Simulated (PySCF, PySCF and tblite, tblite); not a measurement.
**C6H10ClF: a path driven as ring inversion, and NMR exchange**

How fast is ring inversion in C6H10ClF (`F[C@@H]1CCC[C@H](Cl)C1`), and when do the exchanging lines merge?

Programs: PySCF 2.14.0 with density-fitted response routines of our own, and tblite 0.8.0. All values are computed, except where a source is named. Atoms count from 0 throughout.

## 1. The starting structure

18 atoms, charge 0, multiplicity 1; geometry from: force field or distance geometry start.

Bonds of the start (Å): C1–C2 1.52, C1–C7 1.53, C1–H8 1.08, C2–C3 1.52, C2–H10 1.09, C2–H9 1.11, C3–C4 1.54, C3–H11 1.11, C3–H12 1.08, C4–C5 1.53, C4–H13 1.10, C4–H14 1.09, C5–C7 1.53, C5–Cl6 1.79, C5–H15 1.08, C7–H16 1.10, C7–H17 1.09, F0–C1 1.36.

## 2. GFN2-xTB relaxation, start minimum

The job: settings as JSON, then the geometry in Å.

```
{"job": {"xc": "GFN2-xTB", "basis": "xTB", "kind": "relax"}, "charge": 0, "multiplicity": 1}
F      0.448500     2.647300     0.409000
C      0.229300     1.445600    -0.188100
C     -1.136300     0.931400     0.225600
C     -1.398300    -0.468500    -0.306400
C     -0.290900    -1.439300     0.138600
C      1.084300    -0.914900    -0.278000
Cl     2.357200    -2.022500     0.310200
C      1.345100     0.495800     0.267400
H      0.284000     1.590800    -1.261400
H     -1.917000     1.618800    -0.152100
H     -1.240000     0.951000     1.313800
H     -2.367800    -0.841800     0.071100
H     -1.463400    -0.454600    -1.382900
H     -0.466200    -2.421400    -0.322600
H     -0.340200    -1.563800     1.221700
H      1.165600    -0.905600    -1.356300
H      1.392800     0.488700     1.363000
H      2.304500     0.869400    -0.084200
```

Launch:

```console
$ OMP_NUM_THREADS=1 python ens_run.py task.json out
```

One launch serves the whole session.

What it wrote:

```text
step      E/eV     max force
  0    -741.71248    0.947
  1    -741.74885    0.233
  2    -741.75325    0.153
  3    -741.75639    0.131
  4    -741.75887    0.131
  5    -741.76096    0.116
  6    -741.76227    0.089
  7    -741.76329    0.095
  8    -741.76431    0.081
  9    -741.76534    0.085
 10    -741.76624    0.084
 11    -741.76703    0.078
 12    -741.76785    0.084
 13    -741.76870    0.067
 14    -741.76934    0.052
 15    -741.76971    0.042
 16    -741.76997    0.037
 17    -741.77026    0.038
 18    -741.77055    0.041
 19    -741.77075    0.024
 20    -741.77085    0.025
 21    -741.77092    0.024
 22    -741.77100    0.021
 23    -741.77108    0.018
 24    -741.77115    0.023
 25    -741.77121    0.023
 26    -741.77127    0.017
 27    -741.77131    0.015
 28    -741.77134    0.010
 29    -741.77136    0.011
 30    -741.77137    0.009
 31    -741.77138    0.006
 32    -741.77139    0.005
 33    -741.77139    0.004
 34    -741.77139    0.003
 35    -741.77139    0.003
 36    -741.77139    0.002
```

Gain 0.059 eV; displacement 0.05 Å root mean square.

## 3. Relaxed scan, ring torsion 3 driven

The job: settings as JSON, then the geometry in Å.

```
{"job": {"xc": "GFN2-xTB", "basis": "xTB", "coordinate": [["t", [3, 4, 5, 7], 1.0]], "kind": "drive"}, "charge": 0, "multiplicity": 1}
F      0.449683     2.681539     0.358107
C      0.223826     1.431807    -0.187745
C     -1.148953     0.930239     0.242928
C     -1.387639    -0.469724    -0.314163
C     -0.292795    -1.429749     0.150140
C      1.068082    -0.906578    -0.285633
Cl     2.352655    -2.022091     0.280992
C      1.327310     0.483017     0.275789
H      0.264190     1.571542    -1.276494
H     -1.916373     1.620742    -0.110177
H     -1.187026     0.912240     1.333865
H     -2.359104    -0.836362     0.018695
H     -1.399503    -0.430765    -1.405714
H     -0.459571    -2.422821    -0.269347
H     -0.312943    -1.514483     1.238303
H      1.142729    -0.897498    -1.376849
H      1.327878     0.448374     1.367200
H      2.298794     0.856889    -0.051553
```

What it wrote:

```text
point  coordinate     E/eV
  0     44.700     -741.71624
  1     30.400     -741.58898
  2     15.800     -741.44387
  3      0.600     -741.33656
  4    -14.800     -741.31475
  5    -29.900     -741.37861
  6    -44.600     -741.47669
  7    -58.500     -741.54114
```

The highest point is number 4, 9.3 kcal/mol above the first.

## 4. Relaxed scan, ring torsion 0 driven

The job: settings as JSON, then the geometry in Å.

```
{"job": {"xc": "GFN2-xTB", "basis": "xTB", "coordinate": [["t", [7, 1, 2, 3], 1.0]], "kind": "drive"}, "charge": 0, "multiplicity": 1}
F      0.445778     2.679480     0.007187
C      0.173379     1.365379    -0.327128
C     -1.026918     0.871115     0.466253
C     -1.430912    -0.529352    -0.008622
C     -0.231846    -1.323053    -0.544944
C      1.056828    -0.957610     0.176126
Cl     0.881959    -1.340945     1.924685
C      1.411525     0.517190    -0.023617
H     -0.051420     1.381675    -1.401548
H     -1.855440     1.570485     0.349221
H     -0.751732     0.852808     1.521402
H     -1.880184    -1.066260     0.826536
H     -2.181654    -0.456429    -0.796736
H     -0.081093    -1.109274    -1.605693
H     -0.422819    -2.392288    -0.445724
H      1.879808    -1.591993    -0.161258
H      1.880798     0.916013     0.877458
H      2.131256     0.610188    -0.839164
```

What it wrote:

```text
point  coordinate     E/eV
  0    -53.200     -741.50558
  1    -39.500     -741.42362
  2    -25.500     -741.34892
  3    -11.100     -741.32165
  4      3.200     -741.36191
  5     17.300     -741.45522
  6     31.100     -741.56146
  7     44.400     -741.64040
  8     57.300     -741.65188
```

The highest point is number 3, 4.2 kcal/mol above the first.

## 5. Nudged elastic band, leg 1

The job: settings as JSON, then the geometry in Å.

```
{"job": {"xc": "GFN2-xTB", "basis": "xTB", "kind": "neb"}, "charge": 0, "multiplicity": 1}
F      0.449683     2.681539     0.358107
C      0.223826     1.431807    -0.187745
C     -1.148953     0.930239     0.242928
C     -1.387639    -0.469724    -0.314163
C     -0.292795    -1.429749     0.150140
C      1.068082    -0.906578    -0.285633
Cl     2.352655    -2.022091     0.280992
C      1.327310     0.483017     0.275789
H      0.264190     1.571542    -1.276494
H     -1.916373     1.620742    -0.110177
H     -1.187026     0.912240     1.333865
H     -2.359104    -0.836362     0.018695
H     -1.399503    -0.430765    -1.405714
H     -0.459571    -2.422821    -0.269347
H     -0.312943    -1.514483     1.238303
H      1.142729    -0.897498    -1.376849
H      1.327878     0.448374     1.367200
H      2.298794     0.856889    -0.051553
```

What it wrote:

```text
image   E - E0 / eV
  0       0.0000
  1       0.0898
  2       0.2902
  3       0.4358
  4       0.4368
  5       0.3014
  6       0.2253
```

The highest point is number 4, 10.1 kcal/mol above the first.

## 6. Saddle search, leg 1

The job: settings as JSON, then the geometry in Å.

```
{"job": {"xc": "GFN2-xTB", "basis": "xTB", "kind": "saddle"}, "charge": 0, "multiplicity": 1}
F      0.423493     2.718124     0.012104
C      0.162375     1.398372    -0.310523
C     -1.052397     0.898511     0.450932
C     -1.463338    -0.446487    -0.134542
C     -0.286612    -1.422622    -0.338410
C      1.125690    -0.944444     0.035741
Cl     1.587071    -1.645128     1.634990
C      1.381242     0.568235     0.072924
H     -0.021362     1.390721    -1.392584
H     -1.872000     1.612692     0.356914
H     -0.798533     0.805109     1.507588
H     -2.214644    -0.901905     0.509740
H     -1.935617    -0.264152    -1.102287
H     -0.255876    -1.712437    -1.389761
H     -0.480404    -2.333155     0.229548
H      1.828465    -1.412588    -0.657179
H      1.649129     0.869973     1.087770
H      2.223319     0.821182    -0.572967
```

What it wrote:

```text
step      E/eV     max force
  0    -741.33460   0.0775
  1    -741.32432   0.0975
  2    -741.31663   0.1982
  3    -741.32149   0.0463
  4    -741.31848   0.0607
  5    -741.31731   0.0685
  6    -741.31817   0.0330
  7    -741.31991   0.0447
  8    -741.32168   0.0530
  9    -741.32352   0.0498
 10    -741.32566   0.0911
 11    -741.32483   0.0091
 12    -741.32622   0.0246
 13    -741.32541   0.0054
 14    -741.32621   0.0091
 15    -741.32704   0.0100
 16    -741.32788   0.0071
 17    -741.32906   0.0146
 18    -741.33025   0.0175
 19    -741.33145   0.0188
 20    -741.33262   0.0188
 21    -741.33419   0.0184
 22    -741.33587   0.0587
 23    -741.33504   0.0071
 24    -741.33607   0.0185
 25    -741.33701   0.0225
 26    -741.33785   0.0119
 27    -741.33866   0.0405
 28    -741.33826   0.0042
 29    -741.33873   0.0124
 30    -741.33914   0.0151
 31    -741.33949   0.0079
 32    -741.33983   0.0263
 33    -741.33965   0.0032
lowest wavenumbers (cm-1): -102.7 25.3 269.8 287.7 310.4 359.0
```

Point group C1; 1 imaginary mode, 103i cm⁻¹, carried by Cl6, F0, C7. It was not shown to link both ends.

## 7. Saddle search, leg 1

The job: settings as JSON, then the geometry in Å.

```
{"job": {"xc": "GFN2-xTB", "basis": "xTB", "kind": "saddle"}, "charge": 0, "multiplicity": 1}
F      0.428421     2.722032     0.015184
C      0.167182     1.402868    -0.307414
C     -1.056878     0.907209     0.439381
C     -1.462943    -0.436291    -0.150408
C     -0.298056    -1.436565    -0.295879
C      1.130686    -0.943555     0.001240
Cl     1.678458    -1.676695     1.562672
C      1.377534     0.568461     0.087380
H     -0.004790     1.392721    -1.390975
H     -1.873696     1.622087     0.333990
H     -0.818527     0.815772     1.499602
H     -2.243020    -0.874304     0.472103
H     -1.900221    -0.258262    -1.134561
H     -0.300703    -1.806381    -1.323543
H     -0.484198    -2.300113     0.342478
H      1.805366    -1.385033    -0.734845
H      1.622539     0.842323     1.115525
H      2.232844     0.843725    -0.531929
```

What it wrote:

```text
step      E/eV     max force
  0    -741.31475   0.1476
  1    -741.31374   0.0906
  2    -741.31580   0.1188
  3    -741.31865   0.0853
  4    -741.32054   0.1097
  5    -741.32159   0.2049
  6    -741.32254   0.0102
  7    -741.32384   0.0273
  8    -741.32308   0.0054
  9    -741.32384   0.0100
 10    -741.32462   0.0102
 11    -741.32542   0.0071
 12    -741.32654   0.0156
 13    -741.32770   0.0166
 14    -741.32889   0.0178
 15    -741.33009   0.0184
 16    -741.33131   0.0102
 17    -741.33288   0.0283
 18    -741.33198   0.0062
 19    -741.33289   0.0104
 20    -741.33377   0.0117
 21    -741.33462   0.0081
 22    -741.33570   0.0183
 23    -741.33668   0.0221
 24    -741.33754   0.0238
 25    -741.33826   0.0242
 26    -741.33889   0.0124
 27    -741.33942   0.0416
 28    -741.33918   0.0042
 29    -741.33950   0.0134
 30    -741.33978   0.0153
 31    -741.34002   0.0075
 32    -741.34027   0.0269
 33    -741.34014   0.0024
lowest wavenumbers (cm-1): -101.9 15.1 270.5 286.6 312.3 361.7
```

Point group C1; 1 imaginary mode, 102i cm⁻¹, carried by Cl6, F0, C7, H17. It was not shown to link both ends.

## 8. Nudged elastic band, leg 2

The job: settings as JSON, then the geometry in Å.

```
{"job": {"xc": "GFN2-xTB", "basis": "xTB", "kind": "neb"}, "charge": 0, "multiplicity": 1}
F      0.445778     2.679480     0.007187
C      0.173379     1.365379    -0.327128
C     -1.026918     0.871115     0.466253
C     -1.430912    -0.529352    -0.008622
C     -0.231846    -1.323053    -0.544944
C      1.056828    -0.957610     0.176126
Cl     0.881959    -1.340945     1.924685
C      1.411525     0.517190    -0.023617
H     -0.051420     1.381675    -1.401548
H     -1.855440     1.570485     0.349221
H     -0.751732     0.852808     1.521402
H     -1.880184    -1.066260     0.826536
H     -2.181654    -0.456429    -0.796736
H     -0.081093    -1.109274    -1.605693
H     -0.422819    -2.392288    -0.445724
H      1.879808    -1.591993    -0.161258
H      1.880798     0.916013     0.877458
H      2.131256     0.610188    -0.839164
```

What it wrote:

```text
image   E - E0 / eV
  0       0.0000
  1       0.0856
  2       0.2104
  3       0.1923
  4       0.0453
  5      -0.0836
  6      -0.1132
```

The highest point is number 2, 4.9 kcal/mol above the first.

## 9. Saddle search, leg 2

The job: settings as JSON, then the geometry in Å.

```
{"job": {"xc": "GFN2-xTB", "basis": "xTB", "kind": "saddle"}, "charge": 0, "multiplicity": 1}
F      0.536315     2.471865     0.742516
C      0.247656     1.442549    -0.144226
C     -1.146697     0.914635     0.231647
C     -1.397921    -0.596256     0.092198
C     -0.235254    -1.358856    -0.531991
C      1.070062    -0.991699     0.154123
Cl     0.945658    -1.285759     1.921224
C      1.431385     0.460357    -0.123622
H      0.208095     1.936558    -1.122481
H     -1.872195     1.460686    -0.373554
H     -1.312760     1.208512     1.267965
H     -1.580325    -1.018147     1.081278
H     -2.295536    -0.766324    -0.502525
H     -0.138305    -1.115187    -1.592965
H     -0.420215    -2.430164    -0.443858
H      1.884245    -1.639265    -0.180390
H      2.146037     0.817601     0.620118
H      1.929754     0.488894    -1.095459
```

What it wrote:

```text
step      E/eV     max force
  0    -741.33569   0.0533
  1    -741.32595   0.0879
  2    -741.32112   0.1776
  3    -741.32416   0.0393
  4    -741.32287   0.0544
  5    -741.32364   0.0341
  6    -741.32565   0.0332
  7    -741.32901   0.0910
  8    -741.32706   0.0122
  9    -741.32932   0.0294
 10    -741.32792   0.0102
 11    -741.32926   0.0104
 12    -741.33075   0.0141
 13    -741.33240   0.0142
 14    -741.33494   0.0191
 15    -741.33776   0.0231
 16    -741.34082   0.0173
 17    -741.34535   0.0342
 18    -741.35012   0.0456
 19    -741.35493   0.0556
 20    -741.35970   0.0544
 21    -741.36585   0.0414
 22    -741.37111   0.0936
 23    -741.36844   0.0161
 24    -741.37146   0.0312
 25    -741.37389   0.0335
 26    -741.37575   0.0172
 27    -741.37703   0.0507
 28    -741.37650   0.0064
 29    -741.37717   0.0158
 30    -741.37747   0.0175
 31    -741.37752   0.0017
lowest wavenumbers (cm-1): -107.2 50.0 219.6 280.8 329.5 397.6
```

Point group C1; 1 imaginary mode, 107i cm⁻¹, carried by F0, C7, Cl6, H17. It was not shown to link both ends.

## 10. Saddle search, leg 2

The job: settings as JSON, then the geometry in Å.

```
{"job": {"xc": "GFN2-xTB", "basis": "xTB", "kind": "saddle"}, "charge": 0, "multiplicity": 1}
F      0.547011     2.382489     0.890679
C      0.259473     1.449960    -0.097688
C     -1.163187     0.922510     0.173370
C     -1.391118    -0.597547     0.120986
C     -0.242344    -1.365115    -0.519965
C      1.071718    -0.995533     0.147134
Cl     0.974977    -1.268124     1.918879
C      1.429691     0.452160    -0.150200
H      0.261064     2.038643    -1.023693
H     -1.834351     1.412091    -0.534341
H     -1.431265     1.281453     1.168201
H     -1.522927    -0.977502     1.134437
H     -2.310767    -0.806670    -0.426566
H     -0.161974    -1.120608    -1.581838
H     -0.425764    -2.436369    -0.428114
H      1.880502    -1.647509    -0.191378
H      2.192152     0.798194     0.551268
H      1.867108     0.477475    -1.151170
```

What it wrote:

```text
step      E/eV     max force
  0    -741.32165   0.0370
  1    -741.32218   0.0627
  2    -741.32324   0.1105
  3    -741.32290   0.0101
  4    -741.32381   0.0288
  5    -741.32324   0.0062
  6    -741.32381   0.0071
  7    -741.32451   0.0122
  8    -741.32534   0.0121
  9    -741.32632   0.0121
 10    -741.32745   0.0132
 11    -741.32873   0.0104
 12    -741.33077   0.0202
 13    -741.33312   0.0201
 14    -741.33575   0.0232
 15    -741.33864   0.0263
 16    -741.34178   0.0174
 17    -741.34637   0.0342
 18    -741.35116   0.0461
 19    -741.35596   0.0556
 20    -741.36069   0.0542
 21    -741.36670   0.0414
 22    -741.37174   0.0943
 23    -741.36921   0.0161
 24    -741.37209   0.0307
 25    -741.37438   0.0327
 26    -741.37608   0.0176
 27    -741.37715   0.0507
 28    -741.37674   0.0064
 29    -741.37730   0.0153
 30    -741.37750   0.0139
 31    -741.37752   0.0000
lowest wavenumbers (cm-1): -107.2 49.7 219.5 280.8 329.4 397.5
```

Point group C1; 1 imaginary mode, 107i cm⁻¹, carried by F0, C7, Cl6, H17. It was not shown to link both ends.

## 11. Shieldings, start: PBE0/pcSseg-1

The job: settings as JSON, then the geometry in Å.

```
{"job": {"kind": "nmr", "xc": "PBE0", "basis": "pcSseg-1", "pop": false}, "charge": 0, "multiplicity": 1}
F      0.449683     2.681539     0.358107
C      0.223826     1.431807    -0.187745
C     -1.148953     0.930239     0.242928
C     -1.387639    -0.469724    -0.314163
C     -0.292795    -1.429749     0.150140
C      1.068082    -0.906578    -0.285633
Cl     2.352655    -2.022091     0.280992
C      1.327310     0.483017     0.275789
H      0.264190     1.571542    -1.276494
H     -1.916373     1.620742    -0.110177
H     -1.187026     0.912240     1.333865
H     -2.359104    -0.836362     0.018695
H     -1.399503    -0.430765    -1.405714
H     -0.459571    -2.422821    -0.269347
H     -0.312943    -1.514483     1.238303
H      1.142729    -0.897498    -1.376849
H      1.327878     0.448374     1.367200
H      2.298794     0.856889    -0.051553
```

What it wrote:

```text
coarse grid: 15432 points
cycle   1  E = -794.0181059192  dE =  9.362e-01  |g| = 5.430e-01  |ddm| = 3.697e+00
cycle   2  E = -793.9948519831  dE =  2.325e-02  |g| = 7.023e-01  |ddm| = 1.053e+00
cycle   3  E = -794.0772064217  dE = -8.235e-02  |g| = 7.410e-02  |ddm| = 5.940e-01
cycle   4  E = -794.0780853156  dE = -8.789e-04  |g| = 3.430e-02  |ddm| = 8.091e-02
cycle   5  E = -794.0783306993  dE = -2.454e-04  |g| = 6.724e-03  |ddm| = 3.596e-02
cycle   6  E = -794.0783407981  dE = -1.010e-05  |g| = 2.037e-03  |ddm| = 1.016e-02
cycle   7  E = -794.0783415565  dE = -7.584e-07  |g| = 5.096e-04  |ddm| = 2.465e-03
final grid: 144320 points
cycle   8  E = -794.1335741849  dE = -5.839e-05  |g| = 9.590e-03  |ddm| = 3.077e-02
cycle   9  E = -794.1335570369  dE =  1.715e-05  |g| = 1.318e-02  |ddm| = 1.881e-02
cycle  10  E = -794.1335951247  dE = -3.809e-05  |g| = 1.461e-03  |ddm| = 1.160e-02
cycle  11  E = -794.1335954658  dE = -3.411e-07  |g| = 3.267e-04  |ddm| = 1.674e-03
cycle  12  E = -794.1335954846  dE = -1.886e-08  |g| = 6.966e-05  |ddm| = 2.817e-04
cycle  13  E = -794.1335954857  dE = -1.028e-09  |g| = 1.854e-05  |ddm| = 9.208e-05
cycle  14  E = -794.1335954857  dE = -8.254e-11  |g| = 3.062e-06  |ddm| = 2.225e-05
converged SCF energy = -794.1335954857

GIAO shielding tensors (ppm)
atom      isotropic    diamagn.    paramagn.     s11        s22        s33       span
  0 F      371.258     470.754     -99.496    347.259    371.701    394.815     47.556
  1 C       93.341     243.285    -149.943     57.115     76.037    146.872     89.758
  2 C      151.110     247.800     -96.690    142.354    152.361    158.615     16.261
  3 C      161.614     247.853     -86.238    153.034    160.853    170.956     17.922
  4 C      146.720     247.028    -100.308    134.132    144.593    161.436     27.304
  5 C      125.809     244.892    -119.083     96.270    122.040    159.116     62.846
  6 Cl     759.867    1145.667    -385.800    550.299    661.756   1067.546    517.246
  7 C      138.909     247.767    -108.858    117.970    136.389    162.367     44.397
  8 H       27.231      30.113      -2.882     24.005     28.028     29.659      5.655
  9 H       29.599      29.263       0.336     25.124     27.697     35.976     10.852
 10 H       30.366      30.302       0.064     27.608     28.333     35.156      7.548
 11 H       29.885      29.257       0.628     24.426     27.753     37.475     13.049
 12 H       30.590      30.644      -0.054     26.525     28.613     36.633     10.108
 13 H       29.638      29.619       0.018     24.441     29.339     35.134     10.693
 14 H       30.390      30.221       0.169     26.620     30.008     34.542      7.922
 15 H       28.224      29.947      -1.723     23.410     29.486     31.777      8.367
 16 H       30.031      30.066      -0.035     27.010     29.970     33.114      6.104
 17 H       29.047      29.431      -0.384     24.379     29.117     33.646      9.267
```

It took 28 s on 1 thread of Arm Neoverse V2, shared host; peak memory 0.87 GiB.

Key values: HOMO -8.41 eV, LUMO 0.57 eV; dipole 2.42 D.

(Part 1 of 3 ends here.)
